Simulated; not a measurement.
# NaF (P6_3/mmc, relaxed from the wurtzite prototype): testing the settings of optics runs, part 2 of 2

Which of these optics inputs for NaF (P6_3/mmc, relaxed from the wurtzite prototype) end well? Each is run as it stands.

Plane waves, PAW; the settings change from run to run, as each input shows. Earlier steps stand in the parts before.

### 4 Run 3

input.yaml

```yaml
crystal:
  lattice:
    - [3.8680646603, 0.0, 0.0]
    - [-1.9340323302, 3.3498422593, 0.0]
    - [0.0, 0.0, 4.551380653]
  atoms:
    - { symbol: Na, position: [0.3333333333, 0.6666666667, -0.0625] }
    - { symbol: Na, position: [0.6666666667, 0.3333333333, 0.4375] }
    - { symbol: F, position: [0.3333333333, 0.6666666667, 0.4375] }
    - { symbol: F, position: [0.6666666667, 0.3333333333, 0.9375] }
kpoints:
  mp_grid: { grid: [6, 6, 4] }
hamiltonian:
  xc: pbe
scf:
  occupations: { method: fixed }
output:
  optics:
    e_range: [0, 15]
    de: 0.2
    sigma: 0.03
    scissors: 2.5
    scheme: fermi_dirac
    bands: scf
    kdotp_interpolation: "off"
  write_density: true
  write_potential: true
  elf: true
  volumetric_format: npy
```

On the command line:

```
$ dft run input.yaml --threads 4 --pin off --max-ram 3686MiB --backend cpu --events-out ev --progress --plain --runs-dir out
```

The program printed:

```text
Warning: RAYON_NUM_THREADS=4 ignored (pool sized by the plan → 4); use --threads N
Engine: dft, aarch64-unknown-linux-gnu
Pseudopotentials: kind: paw
Pseudopotential: Na, paw, valence charge 9, recommended cutoff 420 eV (normal), Na.paw
Pseudopotential: F, paw, valence charge 7, recommended cutoff 420 eV (normal), F.paw
Functional definition: PBE
  parameter kappa = 0.804
  parameter beta = 0.06672455060314922
  exchange = pbe_x(kappa = kappa, mu = beta*pi^2/3)
  correlation = pbe_c(beta = beta)
Crystal: 4 atoms, lattice volume = 58.974 Å³
Basis set: ecut = 420 eV, 1143 PW (Γ)
Bands: 20, of which v1, the nominal top of the filled ones, is band 16 counted from 1 (15 counted from 0)
Symmetry: 24 space group operations
Space group: P63/mmc (ITA 194), of the structure as read, at distance tolerance 3.9e-5 Å
k-points: 21 of 144
Non-local potential: Na, projectors of the file, l = 0: 3, l = 1: 2, l = 2: 1
Non-local potential: F, projectors of the file, l = 0: 2, l = 1: 2, l = 2: 1
PAW form: soft (Blöchl's): semilocal exchange-correlation on the pseudo side does not see the compensation charge
PAW one-centre angular grid: Na, 110 points (default); XC on 64 Gauss nodes
PAW one-centre angular grid: F, 110 points (default); XC on 64 Gauss nodes
Initial density: superposition of atomic densities (neutral atoms: chi_scale 0, normalization atom), corrected by the library's trained network
Initial wavefunctions: pseudopotential atomic-orbital guess
Functional: x = pbe(κ = 0.804, μ = 0.2195149727645171), c = pbe(β = 0.06672455060314922)
SCF iter   1: F=—  HF=-4594.693764 eV  |F-HF|=—  |Δ(HF+E_count)|=         —  Δρ=8.25e-4  dr2=2.85e-4  ethr=1.77e-3  ⟨swp⟩=4.1  Hψ=1628  notcnv=0  defer=34
preconditioner: auto → Resta (q_TF=auto, 2.464 Å⁻¹)  ε∞=2.3  [insulator: Δε(μ)=5.690 eV  Ē_g=22.681 eV  n_scr=20 (ndim 8)  ℏωp=25.6 eV  f_vac=0.268  ε∞_Penn≈2.3]
SCF iter   2: F=—  HF=-4594.693119 eV  |F-HF|=—  |Δ(HF+E_count)|=   6.45e-4  Δρ=4.21e-4  dr2=7.74e-5  ethr=8.89e-7  ⟨swp⟩=2.0  Hψ=967  notcnv=0  defer=41
SCF iter   3: F=—  HF=-4594.693310 eV  |F-HF|=—  |Δ(HF+E_count)|=   1.91e-4  Δρ=1.42e-4  dr2=1.62e-5  ethr=2.42e-7  ⟨swp⟩=2.0  Hψ=597  notcnv=0  defer=41
SCF iter   4: F=—  HF=-4594.693344 eV  |F-HF|=—  |Δ(HF+E_count)|=   3.35e-5  Δρ=3.90e-5  dr2=6.44e-7  ethr=5.05e-8  ⟨swp⟩=2.0  Hψ=586  notcnv=0  defer=37
SCF iter   5: F=—  HF=-4594.693348 eV  |F-HF|=—  |Δ(HF+E_count)|=   3.68e-6  Δρ=1.85e-5  dr2=8.45e-8  ethr=2.01e-9  ⟨swp⟩=2.0  Hψ=761  notcnv=0
SCF iter   6: F=—  HF=-4594.693348 eV  |F-HF|=—  |Δ(HF+E_count)|=   1.44e-8  Δρ=6.95e-6  dr2=1.92e-8  ethr=2.64e-10  ⟨swp⟩=2.0  Hψ=756  notcnv=0
SCF iter   7: F=—  HF=-4594.693348 eV  |F-HF|=—  |Δ(HF+E_count)|=   6.79e-9  Δρ=1.27e-6  dr2=6.82e-10  ethr=6.00e-11  ⟨swp⟩=3.0  Hψ=707  notcnv=0
SCF iter   8: F=—  HF=-4594.693348 eV  |F-HF|=—  |Δ(HF+E_count)|=   1.65e-9  Δρ=4.42e-7  dr2=4.66e-11  ethr=2.13e-12  ⟨swp⟩=2.0  Hψ=546  notcnv=0  defer=2
SCF iter   9: F=-4594.693348 eV  HF=-4594.693348 eV  |F-HF|=9.09e-13  |Δ(HF+E_count)|=  9.46e-11  Δρ=1.00e-7  dr2=1.98e-12  ethr=1.00e-12  ⟨swp⟩=4.8  Hψ=1253  notcnv=0
SCF 1 converged in 9 iterations: F = -4594.693348 eV  dr2 = 1.98e-12
SCF converged after 9 iterations
Free energy (F): -4594.693348 eV
Harris-Foulkes:  -4594.693348 eV  (|F-HF|=9.09e-13)
Internal energy: -4594.693348 eV  (E = F + TS)
E sigma→0 (E₀):  -4594.693348 eV
Fermi energy:    -0.177354 eV
--- Per-component energies (eV) ---
  E_band       = -505.469362
  E_kinetic    = 658.595614
  E_local      = -3821.667754  (includes V_loc(G=0)·N_el)
  E_nonlocal   = 377.594578
  E_hartree    = 1399.805143
  E_xc         = -240.333607
  E_vxc        = -308.266214  (∫ρ·V_xc dr)
  E_paw        = -927.310900  (= ΣΔE_a)
  E_vpaw       = -211.339918  (= ΣTr[D̂ρ^β])
  E_aug_tail   = 0.004049  (compensation charges beyond the density's cutoff)
  E_ewald      = -2041.380470
  E_smearing   = -0.000000  (= −TS)
  E_closure    = -0.000000  (closes the sum)
  Σ components = -4594.693348   (vs F -4594.693348, Δ=0.00e0)
--- Band table (eV; the first three rows and the last of 21) ---
  k-point 0: bands = ["-47.2715", "-47.2531", "-19.2884", "-19.2646", "-19.2179", "-19.2179", "-19.1674", "-19.1674", "-19.1259", "-19.0623", "-1.2937", "-0.7756", "-0.7756", "-0.4714", "-0.4714", "-0.1774", "5.5178", "12.7052", "12.8134", "15.3435"]
  k-point 1: bands = ["-47.2688", "-47.2557", "-19.5671", "-19.5426", "-19.2103", "-19.2103", "-19.1746", "-19.1746", "-18.8131", "-18.7753", "-1.2530", "-0.7355", "-0.7355", "-0.5208", "-0.5208", "-0.4976", "6.1805", "10.0580", "15.5584", "15.5584"]
  k-point 2: bands = ["-47.2622", "-47.2622", "-19.6945", "-19.6945", "-19.1923", "-19.1923", "-19.1923", "-19.1923", "-18.6329", "-18.6329", "-1.0052", "-1.0052", "-0.6320", "-0.6320", "-0.6320", "-0.6320", "7.8183", "7.8183", "16.2769", "16.2769"]
  k-point 20: bands = ["-47.2607", "-47.2607", "-19.9826", "-19.9826", "-19.2127", "-19.2127", "-19.1353", "-19.1353", "-18.3448", "-18.3448", "-1.4037", "-1.4037", "-0.8596", "-0.8596", "-0.3427", "-0.3427", "10.1037", "10.1037", "12.7185", "12.7185"]
```

Wall time 0.96 s (4 threads of Arm Neoverse V1, shared host); peak memory 0.3 GiB.

optics.tsv begins:

```
# eps_inf(xx yy zz) = 1.337060 1.337060 1.302118
# eps_inf_bands = summed_by_request
# eps_inf_summed_bands(xx yy zz) = 1.337060 1.337060 1.302118
# eps_inf_relative_error = 0.0026
# f_sum_n_eff(xx yy zz) = 2.407222 2.407222 2.222222 of n_electrons = 32.000000
# n_bands = 20
# valid_up_to_ev = 14.605970
# least_direct_gap_ev = 5.695193e0 at k(fractional) = 0.000000 0.000000 0.000000, k_point = 0, channel = 0, bands = 15 16 (counted from 0)
```

The dielectric function from optics.tsv (yy equals xx), one row in 3 (narrow peaks fall between the rows), cut at 14.6 eV, above which the bands summed leave lines out:

```csv
E (eV),ε₂ xx,ε₂ zz,ε₁ xx,ε₁ zz
7.60,0.00,0.00,1.61,1.56
8.20,0.00,0.51,1.79,1.62
8.80,0.00,1.71,2.03,2.72
9.40,0.25,0.11,2.04,2.15
10.00,1.19,0.38,1.19,0.91
10.60,0.52,0.05,1.09,1.37
11.20,1.48,0.41,2.34,1.58
11.80,1.49,0.75,1.46,0.98
12.40,0.41,0.01,0.67,1.46
13.00,0.93,0.46,0.37,0.95
13.60,1.64,0.27,1.12,1.55
14.20,1.00,0.55,0.06,0.07
```

Tallest peaks of ε₂ in the range shown (mean of the periodic axes): 1.2 at 11.80 eV, 1.3 at 12.20 eV, 1.8 at 14.00 eV.

### 5 Run 4

Changes to input.yaml since step 4:

```diff
@@ -13,3 +13,3 @@
 hamiltonian:
-  xc: pbe
+  xc: pbesol
 scf:
@@ -18,12 +18,7 @@
   optics:
-    e_range: [0, 15]
+    e_range: [0.5, 6]
     de: 0.2
-    sigma: 0.03
-    scissors: 2.5
-    scheme: fermi_dirac
+    sigma: 0.25
+    scissors: 0.6
+    scheme: gaussian
     bands: scf
-    kdotp_interpolation: "off"
-  write_density: true
-  write_potential: true
-  elf: true
-  volumetric_format: npy
```

On the command line:

```
$ dft run input.yaml --threads 4 --pin off --max-ram 3686MiB --backend cpu --events-out ev --progress --plain --runs-dir out
```

The program printed:

```text
Warning: RAYON_NUM_THREADS=4 ignored (pool sized by the plan → 4); use --threads N
Engine: dft, aarch64-unknown-linux-gnu
Pseudopotentials: kind: paw
Pseudopotential: Na, paw, valence charge 9, recommended cutoff 420 eV (normal), Na.paw
Pseudopotential: F, paw, valence charge 7, recommended cutoff 420 eV (normal), F.paw
Functional definition: PBEsol
  exchange = pbesol_x
  correlation = pbesol_c
Crystal: 4 atoms, lattice volume = 58.974 Å³
Basis set: ecut = 420 eV, 1143 PW (Γ)
Bands: 20, of which v1, the nominal top of the filled ones, is band 16 counted from 1 (15 counted from 0)
Symmetry: 24 space group operations
Space group: P63/mmc (ITA 194), of the structure as read, at distance tolerance 3.9e-5 Å
k-points: 21 of 144
Non-local potential: Na, projectors of the file, l = 0: 3, l = 1: 2, l = 2: 1
Non-local potential: F, projectors of the file, l = 0: 2, l = 1: 2, l = 2: 1
PAW form: soft (Blöchl's): semilocal exchange-correlation on the pseudo side does not see the compensation charge
PAW frozen core: Na, regenerated for the run's functional, and the local potential with it (the file was generated under x = pbe(κ = 0.804, μ = 0.2195149727645171), c = pbe(β = 0.06672455060314922))
PAW frozen core: F, regenerated for the run's functional, and the local potential with it (the file was generated under x = pbe(κ = 0.804, μ = 0.2195149727645171), c = pbe(β = 0.06672455060314922))
PAW one-centre angular grid: Na, 110 points (default); XC on 64 Gauss nodes
PAW one-centre angular grid: F, 110 points (default); XC on 64 Gauss nodes
Initial density: superposition of atomic densities (neutral atoms: chi_scale 0, normalization atom), corrected by the library's trained network
Initial wavefunctions: pseudopotential atomic-orbital guess
Functional: x = pbesol(κ = 0.804, μ = 0.12345679012345678), c = pbesol(β = 0.046)
SCF iter   1: F=—  HF=-4557.668494 eV  |F-HF|=—  |Δ(HF+E_count)|=         —  Δρ=1.01e-2  dr2=3.47e-2  ethr=1.77e-3  ⟨swp⟩=4.1  Hψ=1626  notcnv=0  defer=34
preconditioner: auto → Resta (q_TF=auto, 2.464 Å⁻¹)  ε∞=2.3  [insulator: Δε(μ)=5.463 eV  Ē_g=22.428 eV  n_scr=20 (ndim 8)  ℏωp=25.6 eV  f_vac=0.268  ε∞_Penn≈2.3]
SCF iter   2: F=—  HF=-4557.657781 eV  |F-HF|=—  |Δ(HF+E_count)|=   1.07e-2  Δρ=2.51e-3  dr2=1.79e-3  ethr=1.08e-4  ⟨swp⟩=2.0  Hψ=768  notcnv=0  defer=41
SCF iter   3: F=—  HF=-4557.657349 eV  |F-HF|=—  |Δ(HF+E_count)|=   4.31e-4  Δρ=5.02e-4  dr2=8.23e-5  ethr=5.59e-6  ⟨swp⟩=2.0  Hψ=606  notcnv=0  defer=41
SCF iter   4: F=—  HF=-4557.657455 eV  |F-HF|=—  |Δ(HF+E_count)|=   1.05e-4  Δρ=1.57e-4  dr2=1.25e-5  ethr=2.57e-7  ⟨swp⟩=2.0  Hψ=720  notcnv=0  defer=41
SCF iter   5: F=—  HF=-4557.657491 eV  |F-HF|=—  |Δ(HF+E_count)|=   3.59e-5  Δρ=2.35e-5  dr2=4.80e-7  ethr=3.90e-8  ⟨swp⟩=2.0  Hψ=589  notcnv=0  defer=41
SCF iter   6: F=—  HF=-4557.657497 eV  |F-HF|=—  |Δ(HF+E_count)|=   5.85e-6  Δρ=6.51e-6  dr2=1.38e-8  ethr=1.50e-9  ⟨swp⟩=2.6  Hψ=682  notcnv=0
SCF iter   7: F=—  HF=-4557.657497 eV  |F-HF|=—  |Δ(HF+E_count)|=   1.25e-8  Δρ=9.52e-7  dr2=5.22e-10  ethr=4.31e-11  ⟨swp⟩=2.0  Hψ=731  notcnv=0
SCF iter   8: F=—  HF=-4557.657497 eV  |F-HF|=—  |Δ(HF+E_count)|=   2.42e-9  Δρ=1.45e-7  dr2=1.18e-11  ethr=1.63e-12  ⟨swp⟩=2.0  Hψ=662  notcnv=0
SCF iter   9: F=-4557.657497 eV  HF=-4557.657497 eV  |F-HF|=2.73e-12  |Δ(HF+E_count)|=  3.82e-11  Δρ=1.57e-8  dr2=8.72e-14  ethr=1.00e-12  ⟨swp⟩=3.9  Hψ=1238  notcnv=0
SCF 1 converged in 9 iterations: F = -4557.657497 eV  dr2 = 8.72e-14
Optics k sum: 0 of 21 k-points
[...]
SCF converged after 9 iterations
Free energy (F): -4557.657497 eV
Harris-Foulkes:  -4557.657497 eV  (|F-HF|=2.73e-12)
Internal energy: -4557.657497 eV  (E = F + TS)
E sigma→0 (E₀):  -4557.657497 eV
Fermi energy:    -0.250989 eV
--- Per-component energies (eV) ---
  E_band       = -504.415022
  E_kinetic    = 657.138354
  E_local      = -3819.024572  (includes V_loc(G=0)·N_el)
  E_nonlocal   = 379.821412
  E_hartree    = 1395.777959
  E_xc         = -236.097776
  E_vxc        = -304.760969  (∫ρ·V_xc dr)
  E_paw        = -894.090676  (= ΣΔE_a)
  E_vpaw       = -209.149175  (= ΣTr[D̂ρ^β])
  E_aug_tail   = 0.003999  (compensation charges beyond the density's cutoff)
  E_ewald      = -2041.380470
  E_core_change = 0.194273  (= ΣΔE_core)
  E_smearing   = -0.000000  (= −TS)
  E_closure    = -0.000000  (closes the sum)
  Σ components = -4557.657497   (vs F -4557.657497, Δ=0.00e0)
--- Band table (eV; the first three rows and the last of 21) ---
  k-point 0: bands = ["-47.0291", "-47.0099", "-19.2427", "-19.1960", "-19.1463", "-19.1463", "-19.0942", "-19.0942", "-19.0529", "-19.0105", "-1.3857", "-0.8574", "-0.8574", "-0.5474", "-0.5474", "-0.2510", "5.3827", "12.6191", "12.6402", "15.2400"]
  k-point 1: bands = ["-47.0262", "-47.0127", "-19.5153", "-19.4865", "-19.1385", "-19.1385", "-19.1016", "-19.1016", "-18.7453", "-18.7105", "-1.3448", "-0.8167", "-0.8167", "-0.5978", "-0.5978", "-0.5777", "6.0485", "9.9289", "15.4491", "15.4491"]
  k-point 2: bands = ["-47.0194", "-47.0194", "-19.6425", "-19.6425", "-19.1198", "-19.1198", "-19.1198", "-19.1198", "-18.5639", "-18.5639", "-1.0938", "-1.0938", "-0.7113", "-0.7113", "-0.7113", "-0.7113", "7.6890", "7.6890", "16.1555", "16.1555"]
  k-point 20: bands = ["-47.0179", "-47.0179", "-19.9337", "-19.9337", "-19.1409", "-19.1409", "-19.0619", "-19.0619", "-18.2719", "-18.2719", "-1.4947", "-1.4947", "-0.9401", "-0.9401", "-0.4182", "-0.4182", "9.9486", "9.9486", "12.5651", "12.5651"]
```

It took 4.4 s on 4 threads of Arm Neoverse V1, shared host; peak memory 0.43 GiB.

optics.tsv begins:

```
# eps_inf(xx yy zz) = 1.404097 1.404097 1.366738
# eps_inf_bands = summed_by_request
# eps_inf_summed_bands(xx yy zz) = 1.404097 1.404097 1.366738
# eps2_relative_error = 0.0037
# eps_inf_relative_error = 0.0037
# f_sum_n_eff(xx yy zz) = 2.409430 2.409430 2.272883 of n_electrons = 32.000000
# n_bands = 20
# valid_up_to_ev = 12.195653
# least_direct_gap_ev = 5.633731e0 at k(fractional) = 0.000000 0.000000 0.000000, k_point = 0, channel = 0, bands = 15 16 (counted from 0)
```

The dielectric function from optics.tsv (yy equals xx), one row in 2 (narrow peaks fall between the rows):

```
E (eV)  ε₂ xx  ε₂ zz  ε₁ xx  ε₁ zz
  1.20   0.00   0.00   1.41   1.37
  1.60   0.00   0.00   1.41   1.38
  2.00   0.00   0.00   1.42   1.38
  2.40   0.00   0.00   1.43   1.39
  2.80   0.00   0.00   1.44   1.40
  3.20   0.00   0.00   1.45   1.41
  3.60   0.00   0.00   1.47   1.42
  4.00   0.00   0.00   1.49   1.44
  4.40   0.00   0.00   1.51   1.46
  4.80   0.00   0.00   1.54   1.49
  5.20   0.00   0.00   1.58   1.53
  5.60   0.00   0.00   1.64   1.59
  6.00   0.00   0.01   1.73   1.71
```

### 6 How the runs ended

What follows sums up all 2 parts.

```tsv
run	settings	ended	result	fault	time
1	r2SCAN, 1×1×1, fermi-dirac width 0.05 eV, scissors 1 eV	converged	ε∞ 1.36 (xx, yy), 1.32 (zz); tallest peak of ε₂: 0.8 at 12.60 eV (complete to 13.6 eV) (peaks narrower than the grid or mesh resolves)	the mesh is a single k point	2.5 s
2	PBE, 6×6×4, gaussian width 0.4 eV, scissors 0 eV	converged	ε∞ 1.42 (xx, yy), 1.38 (zz); tallest peak of ε₂: not reached: ε₂ still climbs at 11.2 eV		0.94 s
3	PBE, 6×6×4, fermi-dirac width 0.03 eV, scissors 2.5 eV	converged	ε∞ 1.34 (xx, yy), 1.30 (zz); tallest peak of ε₂: 1.8 at 14.00 eV (complete to 14.6 eV) (peaks narrower than the grid or mesh resolves)		0.96 s
4	PBEsol, 6×6×4, gaussian width 0.25 eV, scissors 0.6 eV	converged	ε∞ 1.40 (xx, yy), 1.37 (zz); tallest peak of ε₂: no peak (range ends at 6.0 eV)		4.4 s
```

In words: 4 converged. Among the runs without a faulty setting ε∞ spans 1.33 (PBE, scissors 2.5 eV) to 1.41 (PBE, scissors 0 eV); the larger shift screens less. These values shouldn't be quoted for the material: the settings weren't chosen for accuracy.
